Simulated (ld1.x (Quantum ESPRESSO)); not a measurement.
# Nd: related potentials compared, part 2 of 3

Aim: generate and test one potential in full, then change a few of its settings and see what happens to hardness, ghosts and transferability.

ld1.x (Quantum ESPRESSO) 7.5; first potential PBE, scalar-relativistic. The steps go on from the part before.

### 6 Changed: fully relativistic; reference 5s2 5p6 5d1 6s2 6p0

Contents of Nd.in:

```
 &input
   title='Nd', zed=60., rel=2, dft='PBE', iswitch=3,
   config='[Xe] 4f3 5d1 6s2 6p0', rel_dist='average',
   nld=5, rlderiv=3.50, eminld=-5.0, emaxld=5.0, deld=0.02
 /
 &inputp
   pseudotype=3, tm=.true., lloc=-1, rcloc=2.15,
   nlcc=.true., rcore=1.80,
   which_augfun='PSQ', rmatch_augfun_nc=.true.,
   file_pseudopw='Nd.UPF', file_wfcaegen='ae.wfc', file_wfcncgen='nc.wfc', file_beta='beta', file_chi='chi', file_wfcusgen='us.wfc'
 /
6
5S  1  0   2.00   0.00  2.05  2.80  0.0
6S  2  0   2.00   0.00  2.05  2.80  0.0
5P  2  1   6.00   0.00  2.35  3.20  0.0
6P  3  1   0.00   0.00  2.35  3.20  0.0
5D  3  2   1.00   0.00  1.65  2.10  0.0
5D  3  2   0.00   0.45  1.65  2.10  0.0
 &test
   configts(1)='5s2 5p6 5d1 6s2 6p0'
 /
```

Run with:

```console
$ ld1.x < Nd.in > Nd.out
```

Output in Nd.out (without the banner and most projector matrices):

```text
     Program LD1 v.7.5
     --------------------------- All-electron run ----------------------------

     Nd
     dirac relativistic calculation

     atomic number is 60.00
     dft =PBE   lsd =0 sic =0 latt =0  beta=0.20 tr2=1.0E-14
     Exchange-correlation= PBE
                           (   1   4   3   4   0   0   0)
     mesh =1257 r(mesh) = 100.04854 a.u. xmin = -7.00 dx = 0.01250
     1 Ry =  13.60569312 eV, c = 137.03599908

     n l j   nl                  e(Ry)          e(Ha)          e(eV)
     Spin orbit split results
     1 0 0.5 1S 1( 2.00)     -3187.5817     -1593.7909    -43369.2590
     2 0 0.5 2S 1( 2.00)      -515.7419      -257.8709     -7017.0254
     2 1 0.5 2P 1( 2.00)      -487.9071      -243.9536     -6638.3146
     2 1 1.5 2P 1( 4.00)      -449.6854      -224.8427     -6118.2821
     3 0 0.5 3S 1( 2.00)      -112.3325       -56.1663     -1528.3618
     3 1 0.5 3P 1( 2.00)      -100.4546       -50.2273     -1366.7545
     3 1 1.5 3P 1( 4.00)       -92.8259       -46.4129     -1262.9606
     4 0 0.5 4S 1( 2.00)       -22.7399       -11.3700      -309.3923
     4 1 0.5 4P 1( 2.00)       -18.2531        -9.1265      -248.3455
     4 1 1.5 4P 1( 4.00)       -16.5899        -8.2949      -225.7167
     3 2 1.5 3D 1( 4.00)       -72.1544       -36.0772      -981.7109
     3 2 2.5 3D 1( 6.00)       -70.5061       -35.2530      -959.2842
     5 0 0.5 5S 1( 2.00)        -3.2075        -1.6037       -43.6396
     5 1 0.5 5P 1( 2.00)        -1.9792        -0.9896       -26.9278
     5 1 1.5 5P 1( 4.00)        -1.7412        -0.8706       -23.6906
     4 2 1.5 4D 1( 4.00)        -9.2128        -4.6064      -125.3472
     4 2 2.5 4D 1( 6.00)        -8.9173        -4.4587      -121.3263
     4 3 2.5 4F 1( 1.29)        -0.5257        -0.2629        -7.1531
     4 3 3.5 4F 1( 1.71)        -0.4924        -0.2462        -6.6989
     5 2 1.5 5D 1( 0.40)        -0.2249        -0.1124        -3.0594
     5 2 2.5 5D 1( 0.60)        -0.2082        -0.1041        -2.8330
     6 0 0.5 6S 1( 2.00)        -0.2844        -0.1422        -3.8688
     6 1 0.5 6P 1( 0.00)        -0.1090        -0.0545        -1.4828
     6 1 1.5 6P 1( 0.00)        -0.0944        -0.0472        -1.2844
     Averaged results
     1 0     1S 1( 2.00)     -3187.5817     -1593.7909    -43369.2590
     2 0     2S 1( 2.00)      -515.7419      -257.8709     -7017.0254
     2 1     2P 1( 6.00)      -462.4260      -231.2130     -6291.6263
     3 0     3S 1( 2.00)      -112.3325       -56.1663     -1528.3618
     3 1     3P 1( 6.00)       -95.3688       -47.6844     -1297.5585
     4 0     4S 1( 2.00)       -22.7399       -11.3700      -309.3923
     4 1     4P 1( 6.00)       -17.1443        -8.5721      -233.2596
     3 2     3D 1(10.00)       -71.1654       -35.5827      -968.2548
     5 0     5S 1( 2.00)        -3.2075        -1.6037       -43.6396
     5 1     5P 1( 6.00)        -1.8205        -0.9103       -24.7697
     4 2     4D 1(10.00)        -9.0355        -4.5178      -122.9346
     4 3     4F 1( 3.00)        -0.5067        -0.2533        -6.8936
     5 2     5D 1( 1.00)        -0.2149        -0.1074        -2.9235
     6 0     6S 1( 2.00)        -0.2844        -0.1422        -3.8688
     6 1     6P 1( 0.00)        -0.0993        -0.0496        -1.3505

     final scf error:  4.1E-15 reached in  32 iterations

     Etot =  -19259.627331 Ry,   -9629.813666 Ha, -262040.579131 eV

     Ekin =   20772.694255 Ry,   10386.347128 Ha,  282626.903376 eV
     Encl =  -47034.810017 Ry,  -23517.405009 Ha, -639941.191196 eV
     Eh   =    7448.054325 Ry,    3724.027163 Ha,  101335.941510 eV
     Exc  =    -445.565894 Ry,    -222.782947 Ha,   -6062.232821 eV

     normalization and overlap integrals

     s(1S/1S) =  1.000000  <r> =   0.0236  <r2> =    0.0008  r(max) =   0.0151
     s(2S/2S) =  1.000000  <r> =   0.1005  <r2> =    0.0120  r(max) =   0.0857
     s(2P/2P) =  1.000000  <r> =   0.0842  <r2> =    0.0088  r(max) =   0.0651
     s(2P/2P) =  1.000000  <r> =   0.0906  <r2> =    0.0100  r(max) =   0.0702
     s(3S/3S) =  1.000000  <r> =   0.2659  <r2> =    0.0809  r(max) =   0.2449
     s(3P/3P) =  1.000000  <r> =   0.2557  <r2> =    0.0760  r(max) =   0.2301
     s(3P/3P) =  1.000000  <r> =   0.2681  <r2> =    0.0833  r(max) =   0.2419
     s(4S/4S) =  1.000000  <r> =   0.6063  <r2> =    0.4149  r(max) =   0.5659
     s(4P/4P) =  1.000000  <r> =   0.6224  <r2> =    0.4407  r(max) =   0.5730
     s(4P/4P) =  1.000000  <r> =   0.6502  <r2> =    0.4808  r(max) =   0.5949
     s(3D/3D) =  1.000000  <r> =   0.2395  <r2> =    0.0676  r(max) =   0.1956
     s(3D/3D) =  1.000000  <r> =   0.2434  <r2> =    0.0697  r(max) =   0.1980
     s(5S/5S) =  1.000000  <r> =   1.4489  <r2> =    2.3593  r(max) =   1.3076
     s(5P/5P) =  1.000000  <r> =   1.6252  <r2> =    2.9954  r(max) =   1.4271
     s(5P/5P) =  1.000000  <r> =   1.7117  <r2> =    3.3256  r(max) =   1.5003
     s(4D/4D) =  1.000000  <r> =   0.6975  <r2> =    0.5644  r(max) =   0.6100
     s(4D/4D) =  1.000000  <r> =   0.7074  <r2> =    0.5803  r(max) =   0.6176
     s(4F/4F) =  1.000000  <r> =   0.9937  <r2> =    1.3028  r(max) =   0.6493
     s(4F/4F) =  1.000000  <r> =   1.0058  <r2> =    1.3389  r(max) =   0.6493
     s(5D/5D) =  1.000000  <r> =   2.8454  <r2> =    9.8690  r(max) =   2.0506
     s(5D/5D) =  1.000000  <r> =   2.9270  <r2> =   10.4654  r(max) =   2.1026
     s(6S/6S) =  1.000000  <r> =   4.2182  <r2> =   20.1787  r(max) =   3.5990
     s(6P/6P) =  1.000000  <r> =   5.5956  <r2> =   36.0059  r(max) =   4.6212
     s(6P/6P) =  1.000000  <r> =   5.9152  <r2> =   40.2409  r(max) =   4.8581

     ------------------------ End of All-electron run ------------------------

     --------------------- Generating US pseudopotential ---------------------

      Generating local potential from pseudized AE potential:
      Matching radius rcloc =   2.1500

      Local pseudo, rcloc= 2.129 Estimated cut-off energy=     5.54 Ry

      Computing core charge for nlcc:

       r > 1.81 : true rho core
       r < 1.81 : rho core = a sin(br)/r    a=   0.75  b=   1.49

      Integrated core pseudo-charge :   1.24

     Fully relativistic calculation: |psi|^2

     Wfc 5S LC norm =  0.99976973 SC norm =  0.00023025 missing  0.00000001

     Wfc 6S LC norm =  0.99997320 SC norm =  0.00002518 missing  0.00000163

     Wfc 5P LC norm =  0.99981663 SC norm =  0.00018334 missing  0.00000003

     Wfc 5P LC norm =  0.99983361 SC norm =  0.00016627 missing  0.00000012

     Wfc 6P LC norm =  0.99998549 SC norm =  0.00001422 missing  0.00000029

     Wfc 6P LC norm =  0.99998696 SC norm =  0.00001090 missing  0.00000215

     Wfc 5D LC norm =  0.99993581 SC norm =  0.00006417 missing  0.00000002

     Wfc 5D LC norm =  0.99993917 SC norm =  0.00005831 missing  0.00000253
      Wfc-us  5S rcutus= 2.803  Estimated cut-off energy=     7.38 Ry
      Wfc-us  6S rcutus= 2.803  Estimated cut-off energy=    15.03 Ry
      Wfc-us  5P rcutus= 3.176  Estimated cut-off energy=     8.81 Ry
      Wfc-us  5P rcutus= 3.176  Estimated cut-off energy=     8.72 Ry
      Wfc-us  6P rcutus= 3.176  Estimated cut-off energy=    16.51 Ry
      Wfc-us  6P rcutus= 3.176  Estimated cut-off energy=    16.35 Ry
      Wfc-us  5D rcutus= 2.076  Estimated cut-off energy=    25.73 Ry
      Wfc-us  5D rcutus= 2.076  Estimated cut-off energy=    25.67 Ry
      Wfc-us  5D rcutus= 2.076  Estimated cut-off energy=    27.06 Ry
      Wfc-us  5D rcutus= 2.076  Estimated cut-off energy=    26.91 Ry

     Q pseudized with Bessel functions
     Expected ecutrho=     145.2100 due to l1=  2   l2=  2

     ------------------- End of pseudopotential generation -------------------

     [... the all-electron block is printed once more ...]


     Computing logarithmic derivative in   3.48834
     Computing logarithmic derivative in   3.48834
     Computing the partial wave expansion
     R is outside the sphere for l=    0 j= 0.50
     R is outside the sphere for l=    0 j= 0.50
     R is outside the sphere for l=    1 j= 0.50
     R is outside the sphere for l=    1 j= 0.50
     R is outside the sphere for l=    1 j= 1.50
     R is outside the sphere for l=    1 j= 1.50
     R is outside the sphere for l=    2 j= 1.50
     R is outside the sphere for l=    2 j= 1.50
     R is outside the sphere for l=    2 j= 2.50
     R is outside the sphere for l=    2 j= 2.50

     ---------------------- Testing the pseudopotential ----------------------

     Nd
     dirac relativistic calculation

     atomic number is 60.00   valence charge is 11.00
     dft =PBE   lsd =0 sic =0 latt =0  beta=0.20 tr2=1.0E-14
     mesh =1257 r(mesh) = 100.04854 xmin = -7.00 dx = 0.01250

     n l  j  nl             e AE (Ry)       e PS (Ry)    De AE-PS (Ry)
     1 0 0.5 5S   1( 2.00)       -3.20745       -3.20745        0.00000
     2 1 0.5 5P   1( 2.00)       -1.97916       -1.97916        0.00000
     2 1 1.5 5P   1( 4.00)       -1.74123       -1.74123        0.00000
     3 2 1.5 5D   1( 0.40)       -0.22486       -0.22485       -0.00001
     3 2 2.5 5D   1( 0.60)       -0.20822       -0.20822        0.00000
     2 0 0.5 6S   1( 2.00)       -0.28435       -0.28436        0.00000
     3 1 0.5 6P   1( 0.00)       -0.10899       -0.10898       -0.00000
     3 1 1.5 6P   1( 0.00)       -0.09440       -0.09440       -0.00000

     eps = 2.0E-16  iter =  4

     Etot =  -19259.627331 Ry,   -9629.813666 Ha, -262040.579131 eV
     Etotps =   -69.332891 Ry,     -34.666445 Ha,    -943.322032 eV

     Ekin =      13.095513 Ry,       6.547756 Ha,     178.173526 eV
     Encl =    -136.023350 Ry,     -68.011675 Ha,   -1850.691964 eV
     Ehrt =      52.622243 Ry,      26.311122 Ha,     715.962095 eV
     Ecxc =     -10.209247 Ry,      -5.104623 Ha,    -138.903880 eV
     (Ecc =      -0.711900 Ry,      -0.355950 Ha,      -9.685889 eV)
     Epseu=      11.181951 Ry,       5.590975 Ha,     152.138192 eV

     ---------------------- End of pseudopotential test ----------------------
```

Wall time 2.4 s (1 thread, shared host). This counts the later configuration tests of the new file too.

The test run was repeated on this file; only its results are given.

Contents of Nd.test.in:

```
 &input
   title='Nd', zed=60., rel=2, dft='PBE', iswitch=2,
   config='[Xe] 4f3 5d1 6s2 6p0', rel_dist='average'
 /
 &test
   file_pseudo='Nd.UPF', nconf=8,
   configts(1)='5s2 5p6 5d1 6s2 6p0',
   configts(2)='5s2 5p6 5d1 6s1 6p0',
   configts(3)='5s2 5p6 5d1 6s0 6p0',
   configts(4)='5s2 5p6 5d0 6s0 6p0',
   configts(5)='5s2 5p6 5d1 6s0 6p2',
   configts(6)='5s2 5p6 5d1.5 6s1.5 6p0',
   configts(7)='5s2 5p6 5d1 6s1.5 6p0',
   configts(8)='5s2 5p5 5d1 6s2 6p0'
 /
```

7 tests gave no usable energy difference (5s2 5p6 5d1 6s1 6p0; 5s2 5p6 5d1 6s0 6p0; 5s2 5p6 5d0 6s0 6p0; 5s2 5p6 5d1 6s0 6p2; others); the test run stopped with "negative rho".

With this change the overlap operator is still not positive definite.

(Part 2 of 3 ends here.)
